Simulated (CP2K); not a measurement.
# BSiNH5SeCl (SMILES B[Si](N)(Cl)[SeH]) at PM6

Aim: the vertical ionisation energy of BSiNH5SeCl at PM6, from 2 runs. 

The calculation is run with CP2K 2026.2.

1 further run of the same task is left out (set aside as unsound or not needed).

## 1. The system as given

BSiNH5SeCl: 10 atoms, total charge 0, spin state singlet. SMILES: `B[Si](N)(Cl)[SeH]`. The shape comes from a force field and isn't a relaxed structure. This is one conformer, not always the lowest.

Bond lengths: B1–Si2 1.872 Å, Si2–N3 1.775 Å, Si2–Cl4 2.073 Å, Si2–Se5 2.287 Å, B1–H6 1.214 Å, B1–H7 1.213 Å, N3–H8 0.976 Å, N3–H9 1.063 Å, Se5–H10 1.501 Å. Some angles: B1–Si2–N3 108.7°, B1–Si2–Cl4 111.3°, B1–Si2–Se5 109.3°, N3–Si2–Cl4 109.8°, N3–Si2–Se5 110.7°, Cl4–Si2–Se5 107.1°, Si2–B1–H6 123.6°, Si2–B1–H7 121.5°, Si2–N3–H8 109.1°, Si2–N3–H9 108.4°.

## 2. Energy and forces at PM6

gas.inp

```
&FORCE_EVAL
    METHOD QUICKSTEP
    &DFT
        &QS
            METHOD PM6
            EPS_DEFAULT 1.0E-10
            &SE
                &COULOMB
                    CUTOFF [angstrom] 50
                    RC_RANGE [angstrom] 0
                &END COULOMB
                &EXCHANGE
                    CUTOFF [angstrom] 50
                    RC_RANGE [angstrom] 0
                &END EXCHANGE
            &END SE
        &END QS
        &POISSON
            PERIODIC NONE
            POISSON_SOLVER ANALYTIC
        &END POISSON
        &SCF
            SCF_GUESS ATOMIC
            EPS_SCF 1.0E-07
            MAX_SCF 150
            ADDED_MOS 8
            &DIAGONALIZATION
                ALGORITHM STANDARD
            &END DIAGONALIZATION
            &MIXING
                METHOD DIRECT_P_MIXING
                ALPHA 0.4
            &END MIXING
        &END SCF
        &PRINT
            &MOMENTS
                PERIODIC F
                REFERENCE COM
                MAX_MOMENT 1
            &END MOMENTS
            &MO ON
                ENERGIES T
                OCCUPATION_NUMBERS T
                NDIGITS 6
                &EACH
                    QS_SCF 0
                &END EACH
                ADD_LAST NUMERIC
            &END MO
            &HIRSHFELD OFF
            &END HIRSHFELD
        &END PRINT
    &END DFT
    &SUBSYS
        &CELL
            ABC 14.1 13.4 13.7
            PERIODIC NONE
        &END CELL
        &COORD
            B     -1.159100     1.047600    -0.242100
            Si     0.184100    -0.247700    -0.093300
            N      0.185900    -0.878300     1.566200
            Cl    -0.116000    -1.798800    -1.435200
            Se     2.204300     0.696900    -0.600200
            H     -1.876700     1.379400     0.679500
            H     -1.358700     1.638000    -1.283200
            H     -0.654600    -1.347500     1.730200
            H      0.963500    -1.598300     1.651600
            H      1.710300     1.057500    -1.970500
        &END COORD
        &TOPOLOGY
            &CENTER_COORDINATES
            &END CENTER_COORDINATES
        &END TOPOLOGY
    &END SUBSYS
    &PRINT
        &FORCES ON
        &END FORCES
    &END PRINT
&END FORCE_EVAL
&GLOBAL
    PROJECT gas
    RUN_TYPE ENERGY_FORCE
    PRINT_LEVEL MEDIUM
&END GLOBAL
```

Command:

```bash
OMP_NUM_THREADS=1 cp2k.psmp -i gas.inp > gas.out 2>&1
```

What it wrote:

```text
CP2K| version string:                                       CP2K version 2026.2
[...]
 GLOBAL| Method name                                                        CP2K
[...]
 GLOBAL| Run type                                                   ENERGY_FORCE
[...]
                             - Atoms:                                         10
[...]
                             - Spherical basis functions:                     35
[...]
 Number of electrons:                                                         30
[...]
     1 P_Mix/Diag. 0.40E+00    0.0     0.85782271       -22.8434005610 -2.28E+01
[...]
    26 DIIS/Diag.  0.39E-07    0.0     0.00000004       -28.3546365028 -2.13E-14
  *** SCF run converged in    26 steps ***
  Core-core repulsion energy [eV]:                           1685.11332335387442
  Core Hamiltonian energy [eV]:                             -1191.05114740738259
  Two-electron integral energy [eV]:                        -2531.26214787270874
  Electronic energy [eV]:                                   -2456.68222134373673
  Total energy [eV]:                                         -771.56889798986265
  Atomic reference energy [eV]:                               771.72839311228017
  Heat of formation [kcal/mol]:                                 3.67804519087575
[...]
 SE_DIPOLE| Moment [Debye]          0.63048848       0.05671055       0.15992309
 SE_DIPOLE| Derivative [a.u.]       0.00000000       0.00000000       0.00000000
 ENERGY| Total FORCE_EVAL ( QS ) energy [hartree]            -28.354636502765061
 FORCES| Atomic forces [hartree/bohr]
 FORCES|   Atom     x               y               z               |f|
 FORCES|      1 -4.21964182E-02  3.80063429E-02 -8.93302262E-03   5.74875526E-02
 FORCES|      2  4.96558270E-02 -2.32498397E-02  2.72950021E-03   5.48972346E-02
 FORCES|      3  3.01059855E-02 -1.42463487E-02 -3.73327124E-02   5.00305929E-02
 FORCES|      4 -4.39522434E-03  5.15519491E-03  4.22237207E-03   7.98263474E-03
 FORCES|      5 -1.25502537E-02  4.04782036E-03 -3.62435341E-03   1.36758786E-02
 FORCES|      6  9.33710636E-03 -3.69005118E-03 -8.90435879E-03   1.34195990E-02
 FORCES|      7  3.35142589E-03 -5.38917540E-03  1.03384569E-02   1.21309092E-02
 FORCES|      8 -2.24220604E-02 -8.89623518E-03  2.01980675E-02   3.14619409E-02
 FORCES|      9 -1.06278293E-02  1.34380979E-02  1.14330633E-02   2.05972855E-02
 FORCES|     10 -2.58558752E-04 -5.17580599E-03  9.87298717E-03   1.11504124E-02
 FORCES| Sum     6.24500451E-16  0.00000000E+00 -3.46944695E-16
 FORCES| Total atomic force                                       7.14402852E-16
[...]
```

Wall time 1.2 s (1 thread of AMD EPYC 7R43 (Zen 3), shared host); peak memory 0.18 GiB.

## 3. The doublet cation at the same level

qs.inp

```
&GLOBAL
    PROJECT_NAME qs
    RUN_TYPE ENERGY_FORCE
    PRINT_LEVEL MEDIUM
&END GLOBAL

&FORCE_EVAL
    METHOD Quickstep
    &DFT
        CHARGE 1
        MULTIPLICITY 2
        SPIN_POLARIZED T
        &QS
            METHOD PM6
            EPS_DEFAULT 1.0E-10
            &SE
                &COULOMB
                    CUTOFF [angstrom] 50
                    RC_RANGE [angstrom] 0
                &END COULOMB
                &EXCHANGE
                    CUTOFF [angstrom] 50
                    RC_RANGE [angstrom] 0
                &END EXCHANGE
            &END SE
        &END QS
        &POISSON
            PERIODIC NONE
            POISSON_SOLVER ANALYTIC
        &END POISSON
        &SCF
            SCF_GUESS ATOMIC
            EPS_SCF 1.0E-07
            MAX_SCF 80
            ADDED_MOS 2
            &DIAGONALIZATION
                ALGORITHM STANDARD
            &END DIAGONALIZATION
            &MIXING
                METHOD DIRECT_P_MIXING
                ALPHA 0.4
            &END MIXING
        &END SCF
        &PRINT
            &MOMENTS
                PERIODIC F
                REFERENCE COM
                MAX_MOMENT 1
            &END MOMENTS
            &MO ON
                ENERGIES T
                OCCUPATION_NUMBERS T
                NDIGITS 6
                &EACH
                    QS_SCF 0
                &END EACH
                ADD_LAST NUMERIC
            &END MO
            &HIRSHFELD OFF
            &END HIRSHFELD
        &END PRINT
    &END DFT
    ! structure
    &SUBSYS
        &CELL
            ABC 14.1 13.4 13.7
            PERIODIC NONE
        &END CELL
        &COORD
            B     -1.159100     1.047600    -0.242100
            Si     0.184100    -0.247700    -0.093300
            N      0.185900    -0.878300     1.566200
            Cl    -0.116000    -1.798800    -1.435200
            Se     2.204300     0.696900    -0.600200
            H     -1.876700     1.379400     0.679500
            H     -1.358700     1.638000    -1.283200
            H     -0.654600    -1.347500     1.730200
            H      0.963500    -1.598300     1.651600
            H      1.710300     1.057500    -1.970500
        &END COORD
        &TOPOLOGY
            &CENTER_COORDINATES
            &END CENTER_COORDINATES
        &END TOPOLOGY
    &END SUBSYS
    &PRINT
        &FORCES ON
        &END FORCES
    &END PRINT
&END FORCE_EVAL
```

Command:

```bash
OMP_NUM_THREADS=1 cp2k.psmp -i qs.inp > qs.out 2>&1
```

What it wrote:

```text
CP2K| version string:                                       CP2K version 2026.2
[...]
 GLOBAL| Method name                                                        CP2K
[...]
 GLOBAL| Run type                                                   ENERGY_FORCE
[...]
                             - Atoms:                                         10
[...]
                             - Spherical basis functions:                     35
[...]
 Number of electrons:                                                         15
[...]
     1 P_Mix/Diag. 0.40E+00    0.0     0.60196567       -22.9965264431 -2.30E+01
[...]
    37 DIIS/Diag.  0.56E-07    0.0     0.00000008       -28.0343068659 -4.26E-14
  *** SCF run converged in    37 steps ***
  Core-core repulsion energy [eV]:                           1685.11332335387442
  Core Hamiltonian energy [eV]:                             -1160.65278121702181
  Two-electron integral energy [eV]:                        -2574.62565483435128
  Electronic energy [eV]:                                   -2447.96560863419745
  Total energy [eV]:                                         -762.85228528032292
  Atomic reference energy [eV]:                               771.72839311228017
  Heat of formation [kcal/mol]:                               204.68792543733028
[...]
 SE_DIPOLE| Moment [Debye]         -1.10918314      -1.90115872       0.28390104
 SE_DIPOLE| Derivative [a.u.]       0.00000000       0.00000000       0.00000000
 ENERGY| Total FORCE_EVAL ( QS ) energy [hartree]            -28.034306865893740
 FORCES| Atomic forces [hartree/bohr]
 FORCES|   Atom     x               y               z               |f|
 FORCES|      1 -3.87636959E-02  4.88121183E-02 -1.10637340E-02   6.33060284E-02
 FORCES|      2  1.08732570E-02 -5.34338036E-02  1.62817960E-02   5.69077847E-02
 FORCES|      3  3.62151846E-02 -8.29120932E-03 -5.17905526E-02   6.37380976E-02
 FORCES|      4  1.37380803E-03  1.38375449E-02  7.89817480E-03   1.59920656E-02
 FORCES|      5  1.49104764E-02  1.51122321E-02 -9.88742527E-03   2.34192879E-02
 FORCES|      6  7.94275801E-03 -7.72060805E-03 -7.45750463E-03   1.33532606E-02
 FORCES|      7  2.63094388E-03 -6.56684493E-03  9.18297959E-03   1.15919124E-02
 FORCES|      8 -2.52037941E-02 -9.37147915E-03  2.43152199E-02   3.62530796E-02
 FORCES|      9 -1.00519529E-02  1.09149457E-02  1.57536930E-02   2.16415489E-02
 FORCES|     10  7.30149522E-05 -3.29289605E-03  6.76735315E-03   7.52632475E-03
 FORCES| Sum     7.14706072E-16 -7.21644966E-16  3.05311332E-16
 FORCES| Total atomic force                                       1.06056175E-15
[...]
```

Run time: 1.3 s. Hardware: 1 thread of AMD EPYC 7R43 (Zen 3), shared host; peak memory 0.18 GiB.

## 4. Outcome

At PM6:

| quantity | value |
| --- | --- |
| singlet BSiNH5SeCl: total energy | -28.35464 Eh |
| singlet BSiNH5SeCl: dipole moment | 0.65 D |
| singlet BSiNH5SeCl: HOMO energy | -8.98 eV |
| singlet BSiNH5SeCl: LUMO energy | -1.56 eV |
| singlet BSiNH5SeCl: HOMO–LUMO gap | 7.42 eV |
| singlet BSiNH5SeCl: heat of formation at this unrelaxed shape | 3.7 kcal/mol |
| singlet BSiNH5SeCl: largest force on an atom | 2.956 eV/Å |
| doublet cation: total energy | -28.03431 Eh |
| doublet cation: HOMO energy (highest over α and β) | -13.63 eV |
| doublet cation: LUMO energy (lowest over α and β) | -8.45 eV |
| doublet cation: heat of formation at this unrelaxed shape | 204.7 kcal/mol |
| doublet cation: largest force on an atom | 3.278 eV/Å |
| vertical ionisation energy (to the doublet cation) | 8.717 eV |

In words: The vertical ionisation energy comes to 8.72 eV (201 kcal/mol). The largest force (singlet BSiNH5SeCl) is 2.96 eV/Å: the shape isn't a stationary point for this species at this level.
